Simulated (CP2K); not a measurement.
# GFN1-xTB run of C2H3ClFIn (SMILES C=[CH][In]([F])[Cl])

What is the energy difference between two shapes of C2H3ClFIn at GFN1-xTB? 

Program for the calculation: CP2K 2026.2.

3 further runs of the same task are left out: 1 that didn't finish, 2 set aside as unsound or not needed.

## Step 1: The molecule

C2H3ClFIn: 8 atoms, total charge 0, spin state singlet. As SMILES, `C=[CH][In]([F])[Cl]`. The coordinates come from a PBE0-D4/def2-TZVP relaxation. This is one conformer, not always the lowest.

Bond lengths: C1–C2 1.328 Å, C2–In3 2.103 Å, In3–F4 1.949 Å, In3–Cl5 2.308 Å, C1–H6 1.088 Å, C1–H7 1.086 Å, C2–H8 1.085 Å. Angles: C1–C2–In3 120.1°, C2–In3–F4 116.8°, C2–In3–Cl5 132.7°, F4–In3–Cl5 110.5°, C1–C2–H8 120.5°, In3–C2–H8 119.4°, C2–C1–H6 121.2°, C2–C1–H7 122.7°, H6–C1–H7 116.0°.

## Step 2: Energy and gradient at GFN1-xTB

qs.inp reads:

```
&GLOBAL
  PROJECT qs
  RUN_TYPE ENERGY_FORCE
  PRINT_LEVEL MEDIUM
&END GLOBAL

&FORCE_EVAL
  METHOD QS
  &DFT
    CHARGE 0
    MULTIPLICITY 1
    &QS
      METHOD XTB
      EPS_DEFAULT 1.0E-10
      &XTB
        GFN_TYPE 1
        CHECK_ATOMIC_CHARGES F
      &END XTB
    &END QS
    &POISSON
      PERIODIC NONE
      POISSON_SOLVER ANALYTIC
    &END POISSON
    &SCF
      SCF_GUESS ATOMIC
      EPS_SCF 1.0E-06
      MAX_SCF 100
      &DIAGONALIZATION
        ALGORITHM STANDARD
      &END DIAGONALIZATION
      &MIXING
        METHOD BROYDEN_MIXING
        ALPHA 0.2
        NBUFFER 8
      &END MIXING
    &END SCF
    &PRINT
      &MOMENTS
        PERIODIC F
        REFERENCE COM
        MAX_MOMENT 1
      &END MOMENTS
      &MO ON
        ENERGIES T
        OCCUPATION_NUMBERS T
        NDIGITS 6
        &EACH
          QS_SCF 0
        &END EACH
        ADD_LAST NUMERIC
      &END MO
      &HIRSHFELD OFF
      &END HIRSHFELD
    &END PRINT
  &END DFT
  &SUBSYS
    &CELL
      ABC [angstrom] 14.3 11.4 14.7
      PERIODIC NONE
    &END CELL
    &COORD
      UNIT bohr
      C     -1.8222629    -0.4391724     2.2317666
      C      0.4282119     0.3664179     1.4651047
      In     1.3840354     0.2418849    -2.3906925
      F     -1.1629375    -1.0913168    -4.6937017
      Cl     4.9703577     1.3978304    -4.5876881
      H     -2.3521421    -0.3896615     4.2178687
      H     -3.2346442    -1.1795670     0.9408946
      H      1.7893817     1.0937735     2.8162588
    &END COORD
    &TOPOLOGY
      &CENTER_COORDINATES
      &END CENTER_COORDINATES
    &END TOPOLOGY
  &END SUBSYS
  &PRINT
    &FORCES ON
    &END FORCES
  &END PRINT
&END FORCE_EVAL
```

The run is started by

```sh
OMP_NUM_THREADS=1 cp2k.psmp -i qs.inp > qs.out 2>&1
```

The log of the run, cut to the lines that bear on the results:

```text
CP2K| version string:                                       CP2K version 2026.2
[...]
 GLOBAL| Method name                                                        CP2K
[...]
 GLOBAL| Run type                                                   ENERGY_FORCE
[...]
                             - Atoms:                                          8
[...]
                             - Spherical basis functions:                     36
[...]
 Number of electrons:                                                         28
[...]
     1 NoMix/Diag. 0.20E+00    0.0     1.55758342       -16.6960934125 -1.67E+01
[...]
    56 Broy./Diag. 0.20E+00    0.0     0.00000018       -16.7702881963  2.13E-06
  *** SCF run converged in    56 steps ***
[...]
 TB_DIPOLE| Moment [Debye]          0.18758054       0.64482850       4.29233317
 TB_DIPOLE| Derivative [a.u.]       0.00000000       0.00000000       0.00000000
[...]
 ENERGY| Total FORCE_EVAL ( QS ) energy [hartree]            -16.770287998620528
 FORCES| Atomic forces [hartree/bohr]
 FORCES|   Atom     x               y               z               |f|
 FORCES|      1  2.28688145E-03  1.00979046E-03  6.82231889E-04   2.59132088E-03
 FORCES|      2 -1.06914486E-02 -2.60689432E-03  1.28850539E-02   1.69448395E-02
 FORCES|      3 -4.81501130E-03 -3.91988749E-03 -1.48676364E-02   1.61119975E-02
 FORCES|      4  5.18304781E-03  2.69119632E-03  4.51147497E-03   7.37969706E-03
 FORCES|      5  7.03515749E-03  2.12831100E-03 -5.37000462E-03   9.10275223E-03
 FORCES|      6 -2.56976895E-04 -3.19603792E-04 -1.57575307E-03   1.62824490E-03
 FORCES|      7  1.12638078E-03  9.21953893E-04  3.47390168E-03   3.76652699E-03
 FORCES|      8  1.31969234E-04  9.51339313E-05  2.60731653E-04   3.07322857E-04
 FORCES| Sum     4.74745026E-16 -5.56873341E-17 -1.14925430E-16
 FORCES| Total atomic force                                       4.91621576E-16
[...]
```

Wall time 1.9 s (1 thread of Intel Xeon Platinum 8259CL at 2.50GHz (Skylake/Cascade Lake), shared host); peak memory 0.19 GiB.

## Step 3: The distorted shape

job.inp reads:

```
&GLOBAL
   PROJECT job
   RUN_TYPE ENERGY_FORCE
   PRINT_LEVEL MEDIUM
&END

&FORCE_EVAL
   METHOD Quickstep
   &DFT
      CHARGE 0
      MULTIPLICITY 1
      &QS
         METHOD XTB
         EPS_DEFAULT 1.0E-10
         &XTB
            GFN_TYPE 1
            CHECK_ATOMIC_CHARGES F
         &END
      &END
      &POISSON
         PERIODIC NONE
         POISSON_SOLVER ANALYTIC
      &END
      &SCF
         SCF_GUESS ATOMIC
         EPS_SCF 1.0E-06
         MAX_SCF 100
         &DIAGONALIZATION
            ALGORITHM STANDARD
         &END
         &MIXING
            METHOD BROYDEN_MIXING
            ALPHA 0.2
            NBUFFER 8
         &END
      &END
      # extra output
      &PRINT
         &MOMENTS
            PERIODIC F
            REFERENCE COM
            MAX_MOMENT 1
         &END
         &MO ON
            ENERGIES T
            OCCUPATION_NUMBERS T
            NDIGITS 6
            &EACH
               QS_SCF 0
            &END
            ADD_LAST NUMERIC
         &END
         &HIRSHFELD OFF
         &END
      &END
   &END
   &SUBSYS
      &CELL
         ABC [angstrom] 14.4 11.3 14.7
         PERIODIC NONE
      &END
      &COORD
         UNIT bohr
         C     -1.8706531    -0.4052291     2.2159420
         C      0.4413210     0.3732171     1.4942990
         In     1.3892359     0.2720336    -2.3672618
         F     -1.2058097    -1.0807627    -4.6606561
         Cl     4.9786460     1.3645901    -4.5649509
         H     -2.2859544    -0.3369476     4.1797699
         H     -3.2747310    -1.1796426     0.8576730
         H      1.8059149     1.0730810     2.7875615
      &END
      &TOPOLOGY
         &CENTER_COORDINATES
         &END
      &END
   &END
   &PRINT
      &FORCES ON
      &END
   &END
&END
```

The run is started by

```sh
OMP_NUM_THREADS=1 cp2k.psmp -i job.inp > job.out 2>&1
```

The log of the run, cut to the lines that bear on the results:

```text
CP2K| version string:                                       CP2K version 2026.2
[...]
 GLOBAL| Method name                                                        CP2K
[...]
 GLOBAL| Run type                                                   ENERGY_FORCE
[...]
                             - Atoms:                                          8
[...]
                             - Spherical basis functions:                     36
[...]
 Number of electrons:                                                         28
[...]
     1 NoMix/Diag. 0.20E+00    0.0     1.57300772       -16.6922887947 -1.67E+01
[...]
    45 Broy./Diag. 0.20E+00    0.0     0.00000023       -16.7671385226 -2.00E-06
  *** SCF run converged in    45 steps ***
[...]
 TB_DIPOLE| Moment [Debye]          0.22932373       0.70593383       4.38376834
 TB_DIPOLE| Derivative [a.u.]       0.00000000       0.00000000       0.00000000
[...]
 ENERGY| Total FORCE_EVAL ( QS ) energy [hartree]            -16.767138351465498
 FORCES| Atomic forces [hartree/bohr]
 FORCES|   Atom     x               y               z               |f|
 FORCES|      1  2.10745209E-02  1.47522771E-03 -2.47424466E-02   3.25346030E-02
 FORCES|      2 -3.65988597E-02 -1.32870588E-02 -1.13578014E-03   3.89526951E-02
 FORCES|      3 -8.92607018E-03 -5.86290166E-03 -1.53415755E-02   1.86925729E-02
 FORCES|      4  7.30154542E-03  3.83483817E-03  6.16245322E-03   1.02953572E-02
 FORCES|      5  9.18454516E-03  2.70886739E-03 -6.81946328E-03   1.17558033E-02
 FORCES|      6 -1.07799502E-02 -1.98414557E-03  1.31803724E-02   1.71425312E-02
 FORCES|      7  1.08504841E-02  8.06922356E-03  1.60107363E-02   2.09568378E-02
 FORCES|      8  7.89378461E-03  5.04594917E-03  1.26857036E-02   1.57702414E-02
 FORCES| Sum    -4.14598911E-16  8.32667268E-17 -8.67361738E-17
 FORCES| Total atomic force                                       4.31681327E-16
[...]
```

Run time: 2 s. Hardware: 1 thread of Intel Xeon Platinum 8259CL at 2.50GHz (Skylake/Cascade Lake), shared host; peak memory 0.2 GiB.

## Step 4: Results

At GFN1-xTB:

| quantity | value |
| --- | --- |
| first shape: total energy | -16.77029 Eh |
| first shape: dipole moment (from atomic charges alone) | 4.34 D |
| first shape: HOMO energy | -11.89 eV |
| first shape: dispersion energy | -6.57 kJ/mol |
| first shape: largest force on an atom | 0.871 eV/Å |
| distorted shape: total energy | -16.76714 Eh |
| distorted shape: dipole moment (from atomic charges alone) | 4.45 D |
| distorted shape: HOMO energy | -11.85 eV |
| distorted shape: dispersion energy | -6.59 kJ/mol |
| distorted shape: largest force on an atom | 2.003 eV/Å |
| energy change with the atoms displaced | 0.086 eV |

**Reading.** With the atoms displaced the energy rises by 0.09 eV (8.3 kJ/mol). The first shape isn't relaxed at this level, so the change isn't measured from a minimum. The largest force (first shape) is 0.87 eV/Å: the shape isn't a stationary point for this species at this level. The dipole (first shape) comes from point charges on the atoms alone, without atomic dipoles, so it is partial. The dipole (distorted shape) comes from point charges on the atoms alone, without atomic dipoles, so it is partial.
